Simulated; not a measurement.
# Zn4S3O: from a guess to a relaxed structure, part 2 of 3

Where does this trial cell of Zn4S3O go when cell and atoms are let free?

DFT PBE, scalar-relativistic, plane waves, PAW. Earlier steps stand in the parts before.

## 4. A loose first relaxation

Input file input.yaml:

```yaml
crystal:
  lattice:
    - [-2.58707849, 2.58707849, 5.17415698]
    - [2.58707849, -2.58707849, 5.17415698]
    - [2.58707849, 2.58707849, -5.17415698]
  atoms:
    - { symbol: Zn, position: [0.5, 0.0, 0.5] }
    - { symbol: Zn, position: [0.0, 0.5, 0.5] }
    - { symbol: Zn, position: [0.25, 0.25, 0.0] }
    - { symbol: Zn, position: [0.75, 0.75, 0.0] }
    - { symbol: S, position: [0.25, 0.75, 0.5] }
    - { symbol: S, position: [0.75, 0.25, 0.5] }
    - { symbol: S, position: [0.5, 0.5, 0.0] }
    - { symbol: O, position: [0.0, 0.0, 0.0] }
basis:
  ecutwfc: 420
kpoints:
  mp_grid: { grid: [6, 6, 6] }
hamiltonian:
  xc: pbe
scf:
  occupations: { method: gaussian, width: 0.1 }
  lower_state_search: "off"
output:
  forces: true
  stress: true
  eigenvalues: true
relax:
  adjacent_minimum: "off"
  f_tol: 0.04
  max_steps: 70
  cell: { stress_tol: 0.4 }
```

The run is started by

```
dft run input.yaml --threads 1 --pin off --max-ram 2560MiB --backend cpu --events-out ev --progress --plain --runs-dir out
```

Log:

```text
Warning: RAYON_NUM_THREADS=1 ignored (pool sized by the plan → 1); use --threads N
Engine: dft, x86_64-unknown-linux-gnu
Pseudopotentials: kind: paw
Pseudopotential: Zn, paw, valence charge 12, recommended cutoff 420 eV (normal), Zn.paw
Pseudopotential: S, paw, valence charge 6, recommended cutoff 420 eV (normal), S.paw
Pseudopotential: O, paw, valence charge 6, recommended cutoff 420 eV (normal), O.paw
Functional definition: PBE
  parameter kappa = 0.804
  parameter beta = 0.06672455060314922
  exchange = pbe_x(kappa = kappa, mu = beta*pi^2/3)
  correlation = pbe_c(beta = beta)
Crystal: 8 atoms, lattice volume = 138.522 Å³
Basis set: ecut = 420 eV, 2705 PW (Γ), exchange–correlation on 90×90×90 points (8 copies of the dense FFT grid, shifted against one another)
Bands: 44, of which v1, the nominal top of the filled ones, is band 36 counted from 1 (35 counted from 0)
Symmetry: 16 space group operations
Space group: I4/mmm (ITA 139), of the structure as read, at distance tolerance 5.2e-5 Å
k-points: 30 of 216
Non-local potential: Zn, projectors of the file, l = 0: 2, l = 1: 2, l = 2: 3, l = 3: 1
Non-local potential: S, projectors of the file, l = 0: 2, l = 1: 2, l = 2: 2
Non-local potential: O, projectors of the file, l = 0: 2, l = 1: 2, l = 2: 1
PAW form: soft (Blöchl's): semilocal exchange-correlation on the pseudo side does not see the compensation charge
PAW one-centre angular grid: Zn, 590 points (default); XC on 64 Gauss nodes
PAW one-centre angular grid: S, 110 points (default); XC on 64 Gauss nodes
PAW one-centre angular grid: O, 110 points (default); XC on 64 Gauss nodes
Initial density: superposition of atomic densities (neutral atoms: chi_scale 0, normalization atom), corrected by the library's trained network
Initial wavefunctions: pseudopotential atomic-orbital guess
Functional: x = pbe(κ = 0.804, μ = 0.2195149727645171), c = pbe(β = 0.06672455060314922)
SCF iter   1: F=—  HF=-16551.098273 eV  |F-HF|=—  |Δ(HF+E_count)|=         —  Δρ=3.33e-3  dr2=2.59e-2  ethr=1.77e-3  ⟨swp⟩=8.3  Hψ=6259  notcnv=0  defer=2
preconditioner: auto → Resta (q_TF=auto, 2.446 Å⁻¹)  ε∞=8.0  [insulator: Δε(μ)=0.430 eV  Ē_g=10.139 eV  σ=0.100 eV  W_gap=0.83  n_scr=36 (ndim 8)  ℏωp=26.8 eV  f_vac=0.000  D(μ)=0.53/eV (n_scr^D=0)  ε∞_Penn≈8.0]
SCF iter   2: F=—  HF=-16551.095648 eV  |F-HF|=—  |Δ(HF+E_count)|=   2.62e-3  Δρ=1.45e-3  dr2=6.44e-3  ethr=3.60e-5  ⟨swp⟩=1.0  Hψ=1561  notcnv=0  defer=2
SCF iter   3: F=—  HF=-16551.094760 eV  |F-HF|=—  |Δ(HF+E_count)|=   8.88e-4  Δρ=4.26e-4  dr2=3.38e-4  ethr=8.94e-6  ⟨swp⟩=2.0  Hψ=1354  notcnv=0  defer=2
SCF iter   4: F=—  HF=-16551.094729 eV  |F-HF|=—  |Δ(HF+E_count)|=   3.08e-5  Δρ=3.64e-4  dr2=1.32e-4  ethr=4.69e-7  ⟨swp⟩=2.0  Hψ=2182  notcnv=0  defer=2
SCF iter   5: F=—  HF=-16551.094647 eV  |F-HF|=—  |Δ(HF+E_count)|=   8.26e-5  Δρ=7.60e-5  dr2=6.22e-6  ethr=1.84e-7  ⟨swp⟩=2.0  Hψ=2166  notcnv=0  defer=2
SCF iter   6: F=—  HF=-16551.094669 eV  |F-HF|=—  |Δ(HF+E_count)|=   2.23e-5  Δρ=2.22e-5  dr2=7.12e-7  ethr=8.64e-9  ⟨swp⟩=2.7  Hψ=2486  notcnv=0  defer=2
SCF iter   7: F=-16551.094669 eV  HF=-16551.094669 eV  |F-HF|=5.55e-8  |Δ(HF+E_count)|=   7.05e-8  Δρ=6.82e-6  dr2=5.08e-8  ethr=1.39e-10  ⟨swp⟩=8.5  Hψ=5714  notcnv=0
SCF 1 converged in 7 iterations: F = -16551.094669 eV  dr2 = 5.08e-8
relax step   1: F+E_penalty+E_count = -16551.09466920 eV  Δ(F+E_penalty+E_count) = +0.000e0 eV  max|allowed force component| = 7.308e-1 eV/Å  Δτ_max = 0.0000 Å  P = -9.610 GPa  Ω = 138.522 Å³  (7 SCF iters, dr2 threshold 1.00e-7 eV, accepted)
Crystal: 8 atoms, lattice volume = 121.988 Å³
Basis set: ecut = 420 eV, 2413 PW (Γ), exchange–correlation on 90×90×90 points (8 copies of the dense FFT grid, shifted against one another)
Initial density: handed on by an earlier stage of this run
Initial wavefunctions: those handed on with the density
iter 1 solved again at ethr=1.95e-4 eV; its pass at ethr=3.10e-3 eV (dr2=1.40e-1 eV) is discarded
SCF iter   1: F=—  HF=-16552.016061 eV  |F-HF|=—  |Δ(HF+E_count)|=         —  Δρ=1.40e-2  dr2=1.38e-1  ethr=1.95e-4  ⟨swp⟩=1.2  Hψ=6506  notcnv=0
preconditioner: auto → Kerker (q_TF=auto, 2.499 Å⁻¹)  [metal: Δε(μ)=0.061 eV  Ē_g=10.775 eV  σ=0.100 eV  W_gap=0.33  n_scr=30 (ndim 8)  ℏωp=28.5 eV  f_vac=0.000  D(μ)=0.33/eV (n_scr^D=0)]
SCF iter   2: F=—  HF=-16551.978427 eV  |F-HF|=—  |Δ(HF+E_count)|=   3.76e-2  Δρ=6.65e-3  dr2=3.80e-2  ethr=1.92e-4  ⟨swp⟩=2.0  Hψ=2404  notcnv=0
SCF iter   3: F=—  HF=-16551.971544 eV  |F-HF|=—  |Δ(HF+E_count)|=   6.88e-3  Δρ=2.61e-3  dr2=1.03e-2  ethr=5.28e-5  ⟨swp⟩=2.0  Hψ=2515  notcnv=0  defer=5
SCF iter   4: F=—  HF=-16551.968967 eV  |F-HF|=—  |Δ(HF+E_count)|=   2.58e-3  Δρ=1.20e-3  dr2=3.30e-3  ethr=1.43e-5  ⟨swp⟩=2.0  Hψ=2091  notcnv=0  defer=5
SCF iter   5: F=—  HF=-16551.968454 eV  |F-HF|=—  |Δ(HF+E_count)|=   5.13e-4  Δρ=2.97e-4  dr2=2.66e-4  ethr=4.59e-6  ⟨swp⟩=2.3  Hψ=2477  notcnv=0  defer=5
SCF iter   6: F=—  HF=-16551.968464 eV  |F-HF|=—  |Δ(HF+E_count)|=   1.06e-5  Δρ=2.31e-4  dr2=5.56e-5  ethr=3.70e-7  ⟨swp⟩=2.0  Hψ=2305  notcnv=0  defer=5
SCF iter   7: F=—  HF=-16551.968452 eV  |F-HF|=—  |Δ(HF+E_count)|=   1.24e-5  Δρ=1.42e-4  dr2=2.43e-5  ethr=7.72e-8  ⟨swp⟩=2.0  Hψ=2158  notcnv=0  defer=5
SCF iter   8: F=—  HF=-16551.968440 eV  |F-HF|=—  |Δ(HF+E_count)|=   1.15e-5  Δρ=3.49e-5  dr2=3.55e-6  ethr=3.37e-8  ⟨swp⟩=2.0  Hψ=2067  notcnv=0  defer=5
SCF iter   9: F=-16551.968440 eV  HF=-16551.968440 eV  |F-HF|=2.30e-7  |Δ(HF+E_count)|=   5.55e-7  Δρ=1.13e-5  dr2=4.10e-7  ethr=1.11e-9  ⟨swp⟩=8.7  Hψ=5927  notcnv=0
SCF 2 converged in 9 iterations: F = -16551.968440 eV  dr2 = 4.10e-7
relax step   2: F+E_penalty+E_count = -16551.96843969 eV  Δ(F+E_penalty+E_count) = -8.738e-1 eV  max|allowed force component| = 8.492e-1 eV/Å  Δτ_max = 0.1409 Å  P = -1.473 GPa  Ω = 121.988 Å³  energy of the carried Pulay correction = +1.851e-2 eV  (9 SCF iters, dr2 threshold 8.00e-7 eV, accepted)
Crystal: 8 atoms, lattice volume = 117.213 Å³
Basis set: ecut = 420 eV, 2293 PW (Γ), exchange–correlation on 90×90×90 points (8 copies of the dense FFT grid, shifted against one another)
iter 1 solved again at ethr=2.01e-4 eV; its pass at ethr=3.10e-3 eV (dr2=1.45e-1 eV) is discarded
SCF iter   1: F=—  HF=-16552.270011 eV  |F-HF|=—  |Δ(HF+E_count)|=         —  Δρ=1.77e-2  dr2=1.47e-1  ethr=2.01e-4  ⟨swp⟩=1.2  Hψ=6657  notcnv=0
preconditioner: auto → Kerker (q_TF=auto, 2.515 Å⁻¹)  [metal: Δε(μ)=0.025 eV  Ē_g=10.967 eV  σ=0.100 eV  W_gap=0.14  n_scr=30 (ndim 8)  ℏωp=29.1 eV  f_vac=0.000  D(μ)=0.24/eV (n_scr^D=0)]
SCF iter   2: F=—  HF=-16552.217115 eV  |F-HF|=—  |Δ(HF+E_count)|=   5.29e-2  Δρ=8.08e-3  dr2=3.27e-2  ethr=2.01e-4  ⟨swp⟩=2.0  Hψ=2411  notcnv=0
SCF iter   3: F=—  HF=-16552.207835 eV  |F-HF|=—  |Δ(HF+E_count)|=   9.28e-3  Δρ=2.94e-3  dr2=7.35e-3  ethr=4.54e-5  ⟨swp⟩=2.0  Hψ=2523  notcnv=0  defer=4
SCF iter   4: F=—  HF=-16552.205668 eV  |F-HF|=—  |Δ(HF+E_count)|=   2.17e-3  Δρ=9.72e-4  dr2=2.37e-3  ethr=1.02e-5  ⟨swp⟩=2.0  Hψ=2226  notcnv=0  defer=4
SCF iter   5: F=—  HF=-16552.205500 eV  |F-HF|=—  |Δ(HF+E_count)|=   1.68e-4  Δρ=3.67e-4  dr2=3.97e-4  ethr=3.30e-6  ⟨swp⟩=2.3  Hψ=2550  notcnv=0  defer=4
SCF iter   6: F=—  HF=-16552.205475 eV  |F-HF|=—  |Δ(HF+E_count)|=   2.48e-5  Δρ=3.55e-4  dr2=1.08e-4  ethr=5.51e-7  ⟨swp⟩=2.0  Hψ=2178  notcnv=0  defer=4
SCF iter   7: F=—  HF=-16552.205414 eV  |F-HF|=—  |Δ(HF+E_count)|=   6.13e-5  Δρ=9.39e-5  dr2=1.42e-5  ethr=1.50e-7  ⟨swp⟩=2.0  Hψ=2175  notcnv=0  defer=4
SCF iter   8: F=—  HF=-16552.205409 eV  |F-HF|=—  |Δ(HF+E_count)|=   5.01e-6  Δρ=3.07e-5  dr2=2.05e-6  ethr=1.98e-8  ⟨swp⟩=2.0  Hψ=2163  notcnv=0  defer=4
SCF iter   9: F=-16552.205408 eV  HF=-16552.205408 eV  |F-HF|=1.60e-7  |Δ(HF+E_count)|=   3.99e-7  Δρ=9.52e-6  dr2=2.59e-7  ethr=1.11e-9  ⟨swp⟩=9.4  Hψ=6730  notcnv=0
SCF 3 converged in 9 iterations: F = -16552.205408 eV  dr2 = 2.59e-7
relax step   3: F+E_penalty+E_count = -16552.20540822 eV  Δ(F+E_penalty+E_count) = -2.370e-1 eV  max|allowed force component| = 3.417e-1 eV/Å  Δτ_max = 0.1943 Å  P = +2.686 GPa  Ω = 117.213 Å³  energy of the carried Pulay correction = +2.430e-2 eV  (9 SCF iters, dr2 threshold 8.00e-7 eV, accepted)
[... 13 lines left out ...]
relax step   4: F+E_penalty+E_count = -16552.25992883 eV  Δ(F+E_penalty+E_count) = -5.452e-2 eV  max|allowed force component| = 1.084e-1 eV/Å  Δτ_max = 0.1037 Å  P = +1.212 GPa  Ω = 119.532 Å³  energy of the carried Pulay correction = +2.146e-2 eV  (8 SCF iters, dr2 threshold 8.00e-7 eV, accepted)
[... 11 lines left out ...]
relax step   5: F+E_penalty+E_count = -16552.28121674 eV  Δ(F+E_penalty+E_count) = -2.129e-2 eV  max|allowed force component| = 3.702e-2 eV/Å  Δτ_max = 0.0085 Å  P = -0.163 GPa  Ω = 120.989 Å³  energy of the carried Pulay correction = +1.971e-2 eV  (6 SCF iters, dr2 threshold 8.00e-7 eV, accepted)
[... 12 lines left out ...]
relax step   6: F+E_penalty+E_count = -16552.28730222 eV  Δ(F+E_penalty+E_count) = -6.085e-3 eV  max|allowed force component| = 1.435e-2 eV/Å  Δτ_max = 0.0366 Å  P = +0.311 GPa  Ω = 120.630 Å³  energy of the carried Pulay correction = +2.014e-2 eV  (7 SCF iters, dr2 threshold 4.87e-7 eV, accepted)
Initial wavefunctions: pseudopotential atomic-orbital guess (no wavefunctions were taken with the density)
iter 1 solved again at ethr=1.16e-7 eV; its pass at ethr=3.10e-3 eV (dr2=8.32e-5 eV) is discarded
SCF iter   1: F=—  HF=-16552.273983 eV  |F-HF|=—  |Δ(HF+E_count)|=         —  Δρ=3.95e-4  dr2=3.90e-5  ethr=1.16e-7  ⟨swp⟩=3.0  Hψ=9333  notcnv=0
preconditioner: auto → Kerker (q_TF=auto, 2.503 Å⁻¹)  [metal: Δε(μ)=0.053 eV  Ē_g=10.791 eV  σ=0.100 eV  W_gap=0.29  n_scr=32 (ndim 8)  ℏωp=28.7 eV  f_vac=0.000  D(μ)=0.33/eV (n_scr^D=0)]
SCF iter   2: F=—  HF=-16552.274010 eV  |F-HF|=—  |Δ(HF+E_count)|=   2.69e-5  Δρ=3.97e-4  dr2=8.29e-5  ethr=5.42e-8  ⟨swp⟩=2.0  Hψ=2402  notcnv=0
SCF iter   3: F=—  HF=-16552.274021 eV  |F-HF|=—  |Δ(HF+E_count)|=   1.10e-5  Δρ=1.18e-4  dr2=7.23e-6  ethr=5.42e-8  ⟨swp⟩=2.1  Hψ=2058  notcnv=0
SCF iter   4: F=—  HF=-16552.274016 eV  |F-HF|=—  |Δ(HF+E_count)|=   4.22e-6  Δρ=1.59e-5  dr2=2.92e-7  ethr=1.00e-8  ⟨swp⟩=2.0  Hψ=2309  notcnv=0
SCF iter   5: F=—  HF=-16552.274044 eV  |F-HF|=—  |Δ(HF+E_count)|=   2.73e-5  Δρ=7.81e-6  dr2=4.26e-8  ethr=4.06e-10  ⟨swp⟩=2.0  Hψ=2267  notcnv=0
SCF iter   6: F=—  HF=-16552.274044 eV  |F-HF|=—  |Δ(HF+E_count)|=   4.63e-8  Δρ=3.66e-6  dr2=1.03e-8  ethr=5.91e-11  ⟨swp⟩=2.0  Hψ=2237  notcnv=0
SCF iter   7: F=-16552.274044 eV  HF=-16552.274044 eV  |F-HF|=3.86e-9  |Δ(HF+E_count)|=   4.94e-9  Δρ=1.59e-6  dr2=4.64e-9  ethr=7.11e-12  ⟨swp⟩=4.5  Hψ=4743  notcnv=0
SCF 7 converged in 7 iterations: F = -16552.274044 eV  dr2 = 4.64e-9
relax step   7: F+E_penalty+E_count = -16552.27404371 eV  Δ(F+E_penalty+E_count) = +1.326e-2 eV  max|allowed force component| = 1.568e-2 eV/Å  Δτ_max = 0.0000 Å  P = +0.201 GPa  Ω = 120.630 Å³  stress off target by 2.22e-1 GPa  SCF on the basis re-selected at this cell (its energy is not comparable with the rows above)  (7 SCF iters)
basis re-selected at this cell: Δ(F+E_penalty+E_count) = +1.326e-2 eV, ΔP = -0.110 GPa vs the last step (what re-selecting the basis moved, of the pressure what is left beyond the Pulay correction that the steps carried, after the strain that the cell walked since its last selection, with what the two solves' SCF thresholds leave and, on support functions, any second-order correction that the steps lacked; it is no measure of the basis error at this ecutwfc). This SCF's stress stands 2.22e-1 GPa from its target on what of the cell is left free (relax.cell.stress_tol is 4.00e-1 GPa) and its largest allowed force component is 1.57e-2 eV/Å (relax.f_tol is 4.00e-2 eV/Å): within both
SCF converged after 7 iterations
Free energy (F): -16552.274044 eV
Harris-Foulkes:  -16552.274044 eV  (|F-HF|=3.86e-9)
Internal energy: -16552.272387 eV  (E = F + TS)
E sigma→0 (E₀):  -16552.273216 eV
Entropy (-TS):   -0.001656 eV (-0.207 meV/atom)
Fermi energy:    8.613634 eV
--- Per-component energies (eV) ---
  E_band       = 184.113666
  E_kinetic    = 1018.805838
  E_local      = -7441.770078  (includes V_loc(G=0)·N_el)
  E_nonlocal   = 2603.582896
  E_hartree    = 3112.825094
  E_xc         = -911.056058
  E_vxc        = -561.136612  (∫ρ·V_xc dr)
  E_paw        = -9283.742941  (= ΣΔE_a)
  E_vpaw       = -1661.021097  (= ΣTr[D̂ρ^β])
  E_aug_tail   = 0.000865  (compensation charges beyond the density's cutoff)
  E_ewald      = -5650.918004
  E_smearing   = -0.001656  (= −TS)
  E_closure    = -0.000000  (closes the sum)
  Σ components = -16552.274044   (vs F -16552.274044, Δ=0.00e0)
--- Forces (eV/Å), atoms counted from 1 ---
  atom   1  Zn     0.00000000     0.00000000     0.00000000
  atom   2  Zn     0.00000000     0.00000000     0.00000000
  atom   3  Zn    -0.00000000    -0.00000000     0.01568178
  atom   4  Zn    -0.00000000    -0.00000000    -0.01568178
  atom   5  S      0.00000000    -0.00000000     0.00000000
  atom   6  S     -0.00000000    -0.00000000     0.00000000
  atom   7  S     -0.00000000     0.00000000     0.00000000
  atom   8  O      0.00000000     0.00000000     0.00000000
  max |Σ_I F_I| component: 1.13e-17 eV/Å
--- Stress (GPa, compression-positive) ---
        0.190377       0.000000       0.000000
        0.000000       0.190377      -0.000000
        0.000000      -0.000000       0.222315
  P = ⅓ Tr σ = 0.2010 GPa (2.010 kbar)
--- Band table (eV; the first three rows and the last of 30) ---
  k-point 0: bands = ["-8.7854", "-5.1788", "-3.5081", "-3.4670", "1.7166", "1.9371", "2.0035", "2.0035", "2.0294", "2.1842", "2.1842", "2.2260", "2.2260", "2.2344", "2.2846", "2.3203", "2.3811", "2.4085", "2.4291", "2.4291", "2.5452", "2.6429", "2.8820", "2.9040", "2.9190", "4.5541", "4.5541", "4.6717", "4.6717", "5.1899", "5.4727", "5.9323", "5.9323", "7.6598", "7.6598", "7.6720", "8.5851", "10.0828", "11.1490", "12.6067", "14.5331", "15.3132", "15.3132", "15.4469"]
  k-point 1: bands = ["-8.7594", "-5.0035", "-3.6246", "-3.4410", "1.6673", "1.7661", "1.9513", "1.9893", "2.0146", "2.0286", "2.0872", "2.1339", "2.1482", "2.2081", "2.2592", "2.2997", "2.3001", "2.3300", "2.3695", "2.4157", "2.5312", "2.5573", "2.7397", "2.8174", "3.2938", "3.7980", "3.8522", "4.8830", "5.2102", "5.4231", "6.2890", "6.4032", "6.4696", "6.4855", "7.5559", "7.9238", "9.8138", "11.4423", "11.4497", "12.6495", "13.8596", "14.8101", "15.4314", "15.7039"]
  k-point 2: bands = ["-8.7109", "-4.5318", "-3.8406", "-3.4528", "1.3707", "1.4445", "1.7396", "1.7546", "1.8806", "1.9218", "1.9294", "1.9855", "2.0243", "2.0604", "2.1112", "2.2453", "2.3107", "2.3378", "2.3490", "2.4198", "2.4682", "2.4958", "2.5885", "2.6090", "3.2593", "3.3897", "3.9697", "4.3167", "4.8146", "6.4783", "6.7581", "7.0161", "7.2443", "7.6156", "7.8764", "8.5050", "11.5246", "12.1383", "12.7945", "13.2781", "13.3608", "13.8780", "15.6195", "15.6708"]
  k-point 29: bands = ["-8.7553", "-4.8661", "-3.9722", "-3.6582", "1.5670", "1.8925", "2.0494", "2.0494", "2.0678", "2.2116", "2.2148", "2.2148", "2.2575", "2.2739", "2.2799", "2.2799", "2.3014", "2.4084", "2.4175", "2.5422", "2.5422", "2.5547", "2.8048", "3.0219", "3.2289", "3.2289", "4.9989", "5.3030", "5.9349", "5.9924", "5.9924", "6.6005", "6.6005", "6.6466", "7.0409", "7.0409", "8.6381", "8.8139", "11.3034", "12.0899", "14.0166", "14.0166", "14.8783", "15.2161"]
--- Relaxed structure (6 steps of the walk, 6 accepted, 1 SCFs on fresh bases) ---
  F+E_penalty+E_count = -16552.27404371 eV   max|allowed force component| = 1.568e-2 eV/Å   (the final SCF, on the basis selected at the relaxed cell)
  cell:  # Å, volume = 120.6303 Å³
    - [-2.4485832399913505, 2.4485832399913505, 5.029983664513829]
    - [2.4485832399913505, -2.4485832399913505, 5.029983664513829]
    - [2.4485832399913505, 2.4485832399913505, -5.029983664513829]
  atoms:
    - { symbol: Zn, position: [0.5, 3.3526688167408446e-19, 0.5] }
    - { symbol: Zn, position: [3.352668816740857e-19, 0.5, 0.5] }
    - { symbol: Zn, position: [0.2032358797434491, 0.2032358797434491, 1.3754729562956665e-33] }
    - { symbol: Zn, position: [0.7967641202565507, 0.7967641202565507, 1.4126950574385514e-33] }
    - { symbol: S, position: [0.24999999999999994, 0.7500000000000001, 0.5000000000000001] }
    - { symbol: S, position: [0.7500000000000001, 0.24999999999999994, 0.5000000000000001] }
    - { symbol: S, position: [0.5, 0.5, 4.076983265806606e-34] }
    - { symbol: O, position: [3.3526688167408667e-19, 3.3526688167408157e-19, -5.101172642566297e-33] }
```

Run time: 26 s. Hardware: 1 thread of AMD EPYC 9R45 (Zen 5), shared host; peak memory 0.54 GiB.

Step by step:

```csv
step,energy from step 1 (eV/cell),largest force component (eV/Å),pressure (GPa),volume (Å³)
1,0.0000,0.7308,-9.61,138.52
2,-0.8738,0.8492,-1.47,121.99
3,-1.1107,0.3417,2.69,117.21
4,-1.1653,0.1084,1.21,119.53
5,-1.1865,0.0370,-0.16,120.99
6,-1.1926,0.0143,0.31,120.63
7,-1.1794,0.0157,0.20,120.63
```

Step 1 is the start. Step 7 repeats the geometry before it on a plane-wave basis chosen anew for that cell, so its energy need not be comparable with the rows above.

Lengths and angles in the start's conventional setting:

|  | before | after | change |
| --- | --- | --- | --- |
| a (Å) | 5.174 | 4.897 | -5.4 % |
| b (Å) | 5.174 | 4.897 | -5.4 % |
| c (Å) | 10.348 | 10.060 | -2.8 % |
| volume (Å³/atom) | 17.32 | 15.08 | -12.9 % |
| shortest distance (Å) | 2.587 | 2.045 | -21.0 % |
| space group (0.01 Å) | I4/mmm | I4/mmm | same |

The run keeps the 16 symmetry operations of the start, so it could not have lowered the symmetry.

## 5. Spin check on a coarse mesh

Input file input.yaml:

```yaml
crystal:
  lattice:
    - [-2.44858324, 2.44858324, 5.0299836645]
    - [2.44858324, -2.44858324, 5.0299836645]
    - [2.44858324, 2.44858324, -5.0299836645]
  atoms:
    - { symbol: Zn, position: [0.5, 0.0, 0.5] }
    - { symbol: Zn, position: [0.0, 0.5, 0.5] }
    - { symbol: Zn, position: [0.2032358797, 0.2032358797, 0.0] }
    - { symbol: Zn, position: [0.7967641203, 0.7967641203, 0.0] }
    - { symbol: S, position: [0.25, 0.75, 0.5] }
    - { symbol: S, position: [0.75, 0.25, 0.5] }
    - { symbol: S, position: [0.5, 0.5, 0.0] }
    - { symbol: O, position: [0.0, 0.0, 0.0], spin: 1.0 }
basis:
  ecutwfc: 420
kpoints:
  mp_grid: { grid: [6, 6, 6] }
hamiltonian:
  xc: pbe
scf:
  occupations: { method: gaussian, width: 0.1 }
  lower_state_search: "off"
output:
  forces: true
  stress: true
  eigenvalues: true
  populations: true
magnetization:
  spin_polarized: true
```

The run is started by

```
dft run input.yaml --threads 1 --pin off --max-ram 2560MiB --backend cpu --events-out ev --progress --plain --runs-dir out
```

Log, shortened:

```text
[...]
SCF converged after 15 iterations
Magnetization: 0.0000 μB (36.0000 up, 36.0000 down)
Absolute magnetization: 0.0000 μB (∫|ρ↑−ρ↓|, with the PAW one-centre terms)
Spin contamination: 0.0000 ħ² per cell (⟨S²⟩ above its minimum at these occupations)
[...]
Free energy (F): -16552.274044 eV
[...]
E sigma→0 (E₀):  -16552.273216 eV
Entropy (-TS):   -0.001656 eV (-0.207 meV/atom)
Fermi energy:    8.613643 eV
[...]
  P = ⅓ Tr σ = 0.2010 GPa (2.010 kbar)
--- Band table (eV; the first three rows and the last of 60) ---
[...]
--- Löwdin populations: 8 sites ---
  site symbol       q [e]    m [muB]
     0     Zn     10.7167     0.0000
     1     Zn     10.7167     0.0000
     2     Zn     10.6975     0.0000
     3     Zn     10.6975     0.0000
     4      S      7.0519     0.0000
     5      S      7.0519     0.0000
     6      S      7.0694     0.0000
     7      O      7.2333    -0.0000
  spilling = 0.010628 (of n_electrons = 72.000000)
```

Wall time 10 s (1 thread of AMD EPYC 9R45 (Zen 5), shared host); peak memory 0.61 GiB.

Per atom:

```
atom  Löwdin electrons
 Zn1             10.72
 Zn2             10.72
 Zn3             10.70
 Zn4             10.70
  S5              7.05
  S6              7.05
  S7              7.07
  O8              7.23
```

The Löwdin counts miss 0.77 of the 72 electrons, which the atomic orbitals do not span, so they are no charges.

The same cell is solved with trial moments on O. The largest site moment that stays is 0.00 μB and the cell's total 0.00 μB. The workflow keeps spin only above 0.25 μB on a site, so the next run goes without spin.

[end of part 2 of 3]
